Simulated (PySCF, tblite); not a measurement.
# C₇H₁₄BNS: geometry, infrared bands and NMR shifts

What infrared bands and NMR shifts should C₇H₁₄BNS (`CC#[N+][BH2-]SCC1CCC1`) show?

The runs use tblite 0.8.0 and PySCF 2.14.0, with density-fitted response routines of our own; the level of theory stands in each step. All values are computed, except where a source is named. Atoms count from 0, in the outputs and in this text.

### 1 The molecule as given

24 atoms, charge 0, multiplicity 1; geometry from: force field or distance geometry start.

Bonds of the start (Å): C0–C1 1.48, C1–N2 1.15, N2–B3 1.49, B3–S4 1.88, S4–C5 1.84, C5–C6 1.49, C6–C7 1.52, C7–C8 1.51, C8–C9 1.51, C9–C6 1.53, C0–H10 1.09, C0–H11 1.12, C0–H12 1.10, B3–H13 1.21, B3–H14 1.20, C5–H15 1.10, C5–H16 1.11, C6–H17 1.12, C7–H18 1.10, C7–H19 1.13, C8–H20 1.11, C8–H21 1.12, C9–H22 1.09, C9–H23 1.11.

### 2 Geometry optimisation with GFN2-xTB

Job settings and geometry (Å):

```
{"job": {"kind": "relax", "xc": "GFN2-xTB", "basis": "xTB"}, "charge": 0, "multiplicity": 1}
C      5.320700     0.289300    -0.498500
C      3.940400     0.160600     0.031300
N      2.881700     0.056200     0.464700
B      1.494600    -0.069400     0.989900
S      0.357000     1.215300     0.229900
C     -0.815200     0.279100    -0.836800
C     -1.696500    -0.580800     0.004400
C     -2.507300     0.229700     0.997100
C     -3.500200     0.464100    -0.122100
C     -3.020100    -0.835400    -0.718200
H      5.702300     1.251300    -0.161400
H      5.973900    -0.500900    -0.042800
H      5.332400     0.142800    -1.585800
H      1.087200    -1.181400     0.730500
H      1.463400    -0.023000     2.191500
H     -1.427300     0.944800    -1.463500
H     -0.171000    -0.318900    -1.516400
H     -1.229100    -1.506700     0.413900
H     -2.022800     1.140500     1.387500
H     -2.912200    -0.449600     1.802500
H     -3.268800     1.391700    -0.689000
H     -4.566500     0.494500     0.204600
H     -2.919600    -0.813100    -1.802400
H     -3.508600    -1.760900    -0.345100
```

Run with:

```
$ OMP_NUM_THREADS=1 python probes_run.py task.json out
```

The driver reads the jobs from task.json and runs them one after another.

Log:

```text
step      E/eV     max force
  0    -802.36500    2.284
  1    -802.56571    3.377
  2    -802.61384    3.904
  3    -802.75433    0.578
  4    -802.81398    0.693
  5    -802.87196    0.796
  6    -802.89624    0.431
  7    -802.91913    0.296
  8    -802.93277    0.429
  9    -802.94332    0.300
 10    -802.94987    0.185
 11    -802.95508    0.153
 12    -802.95938    0.222
 13    -802.96347    0.165
 14    -802.96760    0.175
 15    -802.97281    0.255
 16    -802.97972    0.255
 17    -802.98771    0.234
 18    -802.99585    0.211
 19    -803.00437    0.217
 20    -803.01319    0.285
 21    -803.02150    0.242
 22    -803.02832    0.158
 23    -803.03293    0.134
 24    -803.03658    0.149
 25    -803.04083    0.212
 26    -803.04543    0.187
 27    -803.04970    0.155
 28    -803.05351    0.154
 29    -803.05733    0.201
 30    -803.06156    0.211
 31    -803.06547    0.131
 32    -803.06815    0.115
 33    -803.07011    0.103
 34    -803.07180    0.160
 35    -803.07325    0.153
 36    -803.07502    0.107
 37    -803.07658    0.060
 38    -803.07727    0.081
 39    -803.07809    0.078
 40    -803.07867    0.059
 41    -803.07940    0.054
 42    -803.08004    0.074
 43    -803.08068    0.070
 44    -803.08136    0.059
 45    -803.08220    0.059
 46    -803.08314    0.055
 47    -803.08406    0.066
 48    -803.08489    0.066
 49    -803.08554    0.064
 50    -803.08629    0.079
 51    -803.08715    0.055
 52    -803.08832    0.058
 53    -803.08891    0.057
 54    -803.08991    0.064
 55    -803.09060    0.061
 56    -803.09132    0.068
 57    -803.09191    0.067
 58    -803.09247    0.053
 59    -803.09314    0.060
 60    -803.09387    0.049
 61    -803.09430    0.048
 62    -803.09470    0.041
 63    -803.09498    0.030
 64    -803.09528    0.033
 65    -803.09556    0.043
 66    -803.09584    0.040
 67    -803.09612    0.039
 68    -803.09645    0.037
 69    -803.09680    0.041
 70    -803.09716    0.039
 71    -803.09747    0.034
 72    -803.09775    0.044
 73    -803.09804    0.042
 74    -803.09829    0.039
 75    -803.09849    0.038
 76    -803.09871    0.038
 77    -803.09901    0.038
 78    -803.09943    0.045
 79    -803.09985    0.042
 80    -803.10020    0.033
 81    -803.10042    0.035
 82    -803.10062    0.034
 83    -803.10081    0.033
 84    -803.10109    0.045
 85    -803.10144    0.050
 86    -803.10182    0.042
 87    -803.10211    0.033
 88    -803.10232    0.030
 89    -803.10251    0.029
 90    -803.10274    0.033
 91    -803.10295    0.026
 92    -803.10311    0.027
 93    -803.10324    0.025
 94    -803.10341    0.028
 95    -803.10360    0.025
 96    -803.10377    0.023
 97    -803.10391    0.025
 98    -803.10406    0.032
 99    -803.10431    0.035
100    -803.10465    0.038
101    -803.10499    0.039
102    -803.10527    0.039
103    -803.10549    0.039
104    -803.10570    0.033
105    -803.10589    0.024
106    -803.10604    0.022
107    -803.10613    0.060
108    -803.10618    0.065
109    -803.10626    0.018
110    -803.10636    0.030
111    -803.10642    0.030
112    -803.10649    0.016
113    -803.10654    0.017
114    -803.10658    0.017
115    -803.10663    0.018
116    -803.10668    0.020
117    -803.10675    0.020
118    -803.10684    0.018
119    -803.10694    0.025
120    -803.10708    0.034
121    -803.10726    0.034
122    -803.10745    0.031
123    -803.10761    0.026
124    -803.10771    0.020
125    -803.10779    0.019
126    -803.10789    0.031
127    -803.10802    0.036
128    -803.10812    0.029
129    -803.10818    0.015
130    -803.10822    0.014
131    -803.10827    0.018
132    -803.10833    0.024
133    -803.10840    0.018
134    -803.10847    0.020
135    -803.10856    0.019
136    -803.10868    0.023
137    -803.10880    0.025
138    -803.10891    0.024
139    -803.10902    0.028
140    -803.10914    0.027
141    -803.10927    0.024
142    -803.10940    0.020
143    -803.10950    0.022
144    -803.10957    0.017
145    -803.10963    0.023
146    -803.10968    0.020
147    -803.10974    0.016
148    -803.10978    0.019
149    -803.10982    0.018
150    -803.10987    0.022
151    -803.10994    0.024
152    -803.11003    0.022
153    -803.11013    0.025
154    -803.11024    0.023
155    -803.11035    0.021
156    -803.11048    0.031
157    -803.11064    0.036
158    -803.11083    0.033
159    -803.11105    0.031
160    -803.11131    0.035
161    -803.11157    0.038
162    -803.11181    0.042
163    -803.11205    0.034
164    -803.11227    0.022
165    -803.11244    0.026
166    -803.11257    0.024
167    -803.11267    0.036
168    -803.11277    0.030
169    -803.11290    0.028
170    -803.11310    0.033
171    -803.11326    0.033
172    -803.11342    0.032
173    -803.11360    0.041
174    -803.11382    0.058
175    -803.11412    0.062
176    -803.11455    0.066
177    -803.11513    0.074
178    -803.11588    0.093
179    -803.11591    0.125
180    -803.11724    0.060
181    -803.11791    0.053
182    -803.11951    0.051
183    -803.12032    0.091
184    -803.12126    0.050
185    -803.12158    0.075
186    -803.12189    0.034
187    -803.12205    0.039
188    -803.12218    0.044
189    -803.12227    0.097
190    -803.12236    0.047
191    -803.12243    0.014
192    -803.12250    0.022
193    -803.12254    0.017
194    -803.12257    0.010
```

Along the way: (not every step is listed)

```csv
step,energy from step 0 (eV),largest force (eV/Å)
0,0.0000,2.2840
1,-0.2007,3.3771
2,-0.2488,3.9040
3,-0.3893,0.5778
4,-0.4490,0.6929
5,-0.5070,0.7956
6,-0.5312,0.4306
7,-0.5541,0.2958
8,-0.5678,0.4295
26,-0.6804,0.1867
44,-0.7164,0.0589
62,-0.7297,0.0410
80,-0.7352,0.0325
98,-0.7391,0.0317
116,-0.7417,0.0204
134,-0.7435,0.0201
152,-0.7450,0.0217
170,-0.7481,0.0331
188,-0.7572,0.0436
189,-0.7573,0.0969
190,-0.7574,0.0465
191,-0.7574,0.0144
192,-0.7575,0.0223
193,-0.7575,0.0169
194,-0.7576,0.0095
```

Distances of close pairs at the start and the end, largest changes first:

```csv
bond,before (Å),after (Å),change (Å)
C0–C1,1.484,1.428,-0.056
B3–S4,1.877,1.923,+0.046
C7–H19,1.129,1.088,-0.041
C0–H11,1.122,1.091,-0.031
B3–H13,1.212,1.184,-0.029
C8–C9,1.508,1.536,+0.028
C8–H21,1.116,1.088,-0.027
C6–H17,1.115,1.091,-0.024
```

The final coordinates are the input of the step that follows.

### 3 Infrared spectrum with GFN2-xTB

Job settings and geometry (Å):

```
{"job": {"kind": "ir", "xc": "GFN2-xTB", "basis": "xTB"}, "charge": 0, "multiplicity": 1}
C      4.637808     0.079134    -0.930427
C      3.597853    -0.175252     0.014738
N      2.752488    -0.350837     0.776770
B      1.577347    -0.351707     1.668590
S      0.638961     1.211663     1.058842
C     -0.297526     0.556851    -0.373049
C     -1.523054    -0.224251     0.050903
C     -2.646371     0.580043     0.728061
C     -3.660907    -0.035255    -0.247513
C     -2.503419    -0.617365    -1.072245
H      4.883271     1.142003    -0.919666
H      5.526391    -0.498480    -0.673355
H      4.303480    -0.199977    -1.930181
H      0.963754    -1.346366     1.481581
H      1.960519    -0.177672     2.773771
H     -0.583364     1.433146    -0.956240
H      0.376611    -0.062486    -0.969080
H     -1.218452    -1.082972     0.651513
H     -2.518160     1.653102     0.601503
H     -2.806959     0.370423     1.783075
H     -4.306538     0.668481    -0.769508
H     -4.279699    -0.803002     0.212850
H     -2.320470    -0.069340    -1.995409
H     -2.565295    -1.680120    -1.299618
```

Log:

```text
mode    cm-1     km/mol
  1      18.6      4.52
  2      35.5      1.74
  3      38.8      0.01
  4      54.7      0.11
  5      75.9      2.61
  6     101.0      4.31
  7     139.5      4.48
  8     164.6      0.62
  9     240.1      2.30
 10     281.1      2.98
 11     336.7      0.37
 12     350.1      0.47
 13     367.2     15.40
 14     401.1      1.85
 15     563.6      4.49
 16     677.8      4.40
 17     692.6      0.83
 18     729.2      7.38
 19     749.0      2.73
 20     797.8      0.55
 21     819.7      0.38
 22     863.8      4.25
 23     911.7      8.16
 24     920.0      3.32
 25     974.6     70.60
 26     993.4      0.91
 27     995.0      9.10
 28    1000.9     14.56
 29    1036.6      0.08
 30    1038.5      0.06
 31    1051.0      5.51
 32    1071.0    155.77
 33    1086.9      0.11
 34    1142.8     21.16
 35    1154.7     10.91
 36    1175.4      0.31
 37    1185.5      0.18
 38    1209.1      3.89
 39    1228.3      5.63
 40    1243.7      2.12
 41    1250.9      2.28
 42    1259.5      3.46
 43    1266.3      5.20
 44    1333.5      0.97
 45    1366.7     31.21
 46    1408.3     16.96
 47    1409.6     16.31
 48    1453.1      0.21
 49    1475.3      0.31
 50    1478.7      0.13
 51    1496.7      0.17
 52    2366.0     78.54
 53    2509.3    114.23
 54    2531.8    106.11
 55    2942.9     24.26
 56    2967.8     12.01
 57    2980.4     14.11
 58    2989.8     10.34
 59    2998.3      0.84
 60    3001.4     20.32
 61    3001.5     13.67
 62    3005.8     33.62
 63    3006.8      0.57
 64    3012.5     72.72
 65    3020.2    111.62
 66    3022.0     31.97
```

Which atoms move in the most intense modes:

```csv
cm⁻¹,km/mol,atoms
975,70.6,"H14 40 %, H13 37 %, B3 16 %"
1071,155.8,"N2 33 %, C0 27 %, C1 15 %"
2366,78.5,"C1 59 %, N2 39 %"
2509,114.2,H13 90 %
2532,106.1,H14 89 %
3006,33.6,"H22 49 %, H23 33 %"
3012,72.7,"H20 44 %, H21 27 %, H19 12 %"
3020,111.6,"H21 35 %, H18 30 %, H19 15 %"
```

### 4 Shielding tensors: PBE0/pcSseg-1

Settings changed since step 3:

```diff
@@ -1,2 +1,2 @@
-{"job": {"kind": "ir", "xc": "GFN2-xTB", "basis": "xTB"}, "charge": 0, "multiplicity": 1}
+{"job": {"kind": "nmr", "xc": "PBE0", "basis": "pcSseg-1"}, "charge": 0, "multiplicity": 1}
 C      4.637808     0.079134    -0.930427
```

Level: GIAO PBE0/pcSseg-1 NMR shielding, non-relativistic, gas phase.

Log:

```text
coarse grid: 20056 points
cycle   1  E = -752.1426082706  dE =  1.292e+00  |g| = 5.465e-01  |ddm| = 4.370e+00
cycle   2  E = -751.9778637891  dE =  1.647e-01  |g| = 1.026e+00  |ddm| = 1.594e+00
cycle   3  E = -752.2309241403  dE = -2.531e-01  |g| = 1.876e-01  |ddm| = 9.227e-01
cycle   4  E = -752.2377167851  dE = -6.793e-03  |g| = 7.344e-02  |ddm| = 1.723e-01
cycle   5  E = -752.2388364427  dE = -1.120e-03  |g| = 1.373e-02  |ddm| = 6.270e-02
cycle   6  E = -752.2388861670  dE = -4.972e-05  |g| = 3.734e-03  |ddm| = 1.866e-02
cycle   7  E = -752.2388898135  dE = -3.647e-06  |g| = 9.236e-04  |ddm| = 5.182e-03
final grid: 187616 points
cycle   8  E = -752.3003961734  dE = -6.077e-05  |g| = 1.172e-02  |ddm| = 4.410e-02
cycle   9  E = -752.3003756111  dE =  2.056e-05  |g| = 1.486e-02  |ddm| = 2.561e-02
cycle  10  E = -752.3004314667  dE = -5.586e-05  |g| = 1.821e-03  |ddm| = 1.570e-02
cycle  11  E = -752.3004321015  dE = -6.348e-07  |g| = 7.492e-04  |ddm| = 1.586e-03
cycle  12  E = -752.3004322169  dE = -1.155e-07  |g| = 1.875e-04  |ddm| = 6.722e-04
cycle  13  E = -752.3004322251  dE = -8.215e-09  |g| = 4.743e-05  |ddm| = 2.164e-04
cycle  14  E = -752.3004322257  dE = -5.380e-10  |g| = 1.419e-05  |ddm| = 6.457e-05
converged SCF energy = -752.3004322257

GIAO shielding tensors (ppm)
atom      isotropic    diamagn.    paramagn.     s11        s22        s33       span
  0 C      184.255     249.482     -65.226    175.075    177.294    200.397     25.322
  1 C       64.639     274.470    -209.832    -22.965    -10.975    227.856    250.820
  2 N       31.469     333.885    -302.417   -145.041   -103.034    342.480    487.521
  3 B      130.721     194.065     -63.344    119.818    130.668    141.677     21.859
  4 S      536.131    1060.735    -524.604    438.859    516.597    652.939    214.080
  5 C      142.406     250.933    -108.527    125.602    139.555    162.060     36.458
  6 C      153.114     243.464     -90.350    132.980    158.815    167.547     34.567
  7 C      158.533     249.253     -90.720    144.453    150.267    180.879     36.426
  8 C      170.691     256.551     -85.861    161.051    168.633    182.387     21.336
  9 C      159.484     249.714     -90.229    146.754    149.803    181.895     35.141
 10 H       29.176      27.090       2.085     24.362     27.374     35.792     11.430
 11 H       29.333      22.518       6.815     24.217     26.764     37.017     12.799
 12 H       29.216      30.482      -1.266     24.132     27.799     35.716     11.583
 13 H       29.396      32.592      -3.196     25.215     30.786     32.186      6.971
 14 H       29.404      30.290      -0.885     24.730     29.498     33.986      9.256
 15 H       29.650      35.110      -5.460     24.277     29.595     35.079     10.802
 16 H       29.225      36.803      -7.577     23.114     30.680     33.882     10.768
 17 H       29.021      33.410      -4.389     24.141     30.518     32.405      8.265
 18 H       30.007      32.347      -2.340     26.039     30.511     33.471      7.432
 19 H       29.402      31.054      -1.652     25.213     28.150     34.844      9.631
 20 H       29.975      29.418       0.557     26.132     26.789     37.002     10.870
 21 H       29.823      29.912      -0.088     26.717     26.932     35.821      9.104
 22 H       30.217      32.300      -2.083     26.824     29.406     34.421      7.597
 23 H       29.684      31.237      -1.553     26.148     27.173     35.732      9.585
```

It took 2.7 min on 1 thread of Arm Neoverse N1, shared host; peak memory 1.1 GiB.

Shifts follow as δ = σ(reference) − σ, with reference shieldings (ppm) from runs at the same level and on the same kind of geometry: 1H TMS 31.72, 13C TMS 186.9, 15N NH3 267.7, 11B BF3·OEt2 100.1, 33S CS2 504. The references are single molecules in the gas phase, so shifts against H2O, NH3, PH3, H3PO4 or CFCl3 are not on the usual liquid scales and can be off by tens of ppm. Atoms listed in one row are averaged.

```csv
atoms,environment,σ (ppm),δ (ppm),δ scaled to CDCl3
C1,nitrilium-type carbon,64.6,122.3,117.4
C5,sp3 CH2 bonded to S,142.4,44.5,37.1
C6,sp3 CH in a ring,153.1,33.8,31.1
"C7, C9",sp3 CH2 in a ring,159.0,27.9,25.3
C8,sp3 CH2 in a ring,170.7,16.2,13.9
C0,methyl carbon α to a nitrile,184.3,2.7,0.7
H17,hydrogen on an sp3 CH in a ring,29.02,2.70,2.65
"H10, H11, H12",hydrogen on a methyl carbon α to a nitrile,29.24,2.48,2.44
"H13, H14","hydrogen on a boron bonded to N, S",29.40,2.32,–
"H15, H16",hydrogen on an sp3 CH2 bonded to S,29.44,2.28,2.25
"H19, H23",hydrogen on an sp3 CH2 in a ring,29.54,2.17,2.15
H21,hydrogen on an sp3 CH2 in a ring,29.82,1.89,1.89
H20,hydrogen on an sp3 CH2 in a ring,29.97,1.74,1.75
"H18, H22",hydrogen on an sp3 CH2 in a ring,30.11,1.60,1.62
N2,donor nitrogen of a Lewis adduct,31.5,236.3,–
B3,"boron bonded to N, S, 2 H",130.7,-30.7,–
S4,"sulfur bonded to C, B",536,-32,–
```

The scaled column applies a straight-line fit of computed shieldings to shifts measured in CDCl3, with any fitted terms for Cl, Br or S neighbours (root-mean-square error 0.16 ppm for H, 1.9 ppm for C).

The run also stored atomic charges by several schemes (e):

```csv
atoms,Mulliken,IAO,Hirshfeld,ESP fit
C0,-0.19,-0.46,-0.06,-0.54
C1,0.20,0.23,0.18,0.45
N2,-0.28,0.02,-0.01,-0.16
B3,0.00,-0.32,-0.05,0.00
S4,-0.23,-0.07,-0.12,-0.30
C5,-0.26,-0.32,-0.08,-0.70
C6,-0.33,-0.10,-0.03,0.51
"C7, C9",-0.13,-0.27,-0.08,-0.37
C8,-0.23,-0.27,-0.07,0.10
```

Mayer bond orders: C0–C1 1.05, C1–N2 2.60, N2–B3 0.71, B3–S4 0.87, S4–C5 1.03, C5–C6 0.98, C6–C7 1.00, C7–C8 1.05, C8–C9 1.05, C9–C6 0.99.

Ring of atoms C6, C7, C8, C9: NICS(0) 0.4, NICS(1) -0.2, NICS(1)zz 4.5 ppm (means of both faces).

The fields below are evaluated on a grid from the run's orbitals.

Frontier orbitals at PBE0/pcSseg-1, with the share of their density that lies nearest to each atom:

```csv
orbital,energy (eV),lies on
HOMO,-5.56,S4 78 %
LUMO,-0.78,C1 38 %; N2 29 %; H11 9 %
```

ELF in a plane through or near 11 of the atoms.

Ten even steps from ' ' (0.00) to '@' (1.00):
```
                                                        
                                                        
                  ..++--                                
                ..@@@@@@==                              
                ..@@@@@@++          ..                  
                  ##@@@@==        ::%%**                
              ....::++  ::..      ++@@@@..              
            ..==**%%##--++::      --%%**                
            --##%%##%%----..  --++++==--::++--          
      ==##::**..::%%**    ..--**--**--**##%%++          
      @@@@%%##%%--##--  ++%%++%%::**==::..##::          
      %%@@##::**==--  ..@@@@##--++****%%++++..          
      ::==**@@@@..    --@@@@**  ::%%##==::--..          
          %%@@@@**      ++**    ##@@@@::                
          ##@@@@--              ##@@@@::                
            ++--                ::%%**                  
                                                        
                                                        
                                                        
                                                        
```
The map spans 16.3 Å across and 10.9 Å up, centred on the molecule. Atoms in the plane (x, y in Å): C0 (-4.7, -0.8), C1 (-3.6, 0.1), N2 (-2.7, 0.8), B3 (-1.5, 1.7), C6 (1.5, 0.0), C8 (3.7, -0.3), H11 (-5.5, -0.5), H12 (-4.3, -1.8), H14 (-1.9, 2.8), H16 (-0.4, -0.9), H22 (2.3, -2.0).

log10 of the density (e/Å³) in the same plane.

Ten even steps from '0' (-4.0) to '9' (1.8):
```
0000000000000000000000000000
0000000001111000000000000000
0000000012332100000000000000
0000000123443210000000000000
0000000135664321122210000000
0000001235665432234321000000
0000012345676543345432100000
0000123567786544456543210000
0002335679765555666555420000
0013556777655566866666431000
0024667776545666766776431000
0024677654346766677765431000
0023567643235654577654320000
0012456642123433576533210000
0001244431012223455421100000
0000123320000112344310000000
0000001100000000122100000000
0000000000000000000000000000
0000000000000000000000000000
0000000000000000000000000000
```
The map spans 16.3 Å across and 10.9 Å up, centred on the molecule. Atoms in the plane (x, y in Å): C0 (-4.7, -0.8), C1 (-3.6, 0.1), N2 (-2.7, 0.8), B3 (-1.5, 1.7), C6 (1.5, 0.0), C8 (3.7, -0.3), H11 (-5.5, -0.5), H12 (-4.3, -1.8), H14 (-1.9, 2.8), H16 (-0.4, -0.9), H22 (2.3, -2.0).

On the surface of density 0.002 e/bohr³ the electrostatic potential runs from -1.82 V near S4 to 1.98 V near H11.

### 5 Outcome

```
                                                               quantity                                               value
                              strongest single infrared mode (GFN2-xTB)                               1071 cm⁻¹, 156 km/mol
                                           zero-point energy (GFN2-xTB)                                      123.6 kcal/mol
13C shifts against TMS (PBE0/pcSseg-1, means over atoms taken as alike)              122.3, 44.5, 33.8, 27.9, 16.2, 2.7 ppm
 1H shifts against TMS (PBE0/pcSseg-1, means over atoms taken as alike)  2.70, 2.48, 2.32, 2.28, 2.17, 1.89, 1.74, 1.60 ppm
                                 15N shifts against NH3 (PBE0/pcSseg-1)                                           236.3 ppm
                            11B shifts against BF3·OEt2 (PBE0/pcSseg-1)                                           -30.7 ppm
                                 33S shifts against CS2 (PBE0/pcSseg-1)                                             -32 ppm
                                  surface potential, least and greatest                                  -1.82 V and 1.98 V
```

**Reading.** Over 194 steps the energy fell by 0.758 eV; of the close pairs, C0–C1 changed most, 1.484 to 1.428 Å. No mode is imaginary among the 66: a minimum at this level. The strongest single mode, at 1071 cm⁻¹, is carried by N2, C0, C1. GFN2-xTB is a fitted tight-binding method: band positions and strengths are rough. Its intensities can rank the bands wrongly. At PBE0/pcSseg-1: Shielding is most anisotropic at N2 (span 488 ppm, paramagnetic term -302 ppm). At PBE0/pcSseg-1, counted by nearest atom on the grid, the HOMO lies on S4 78 %, the LUMO on C1 38 %; N2 29 %.
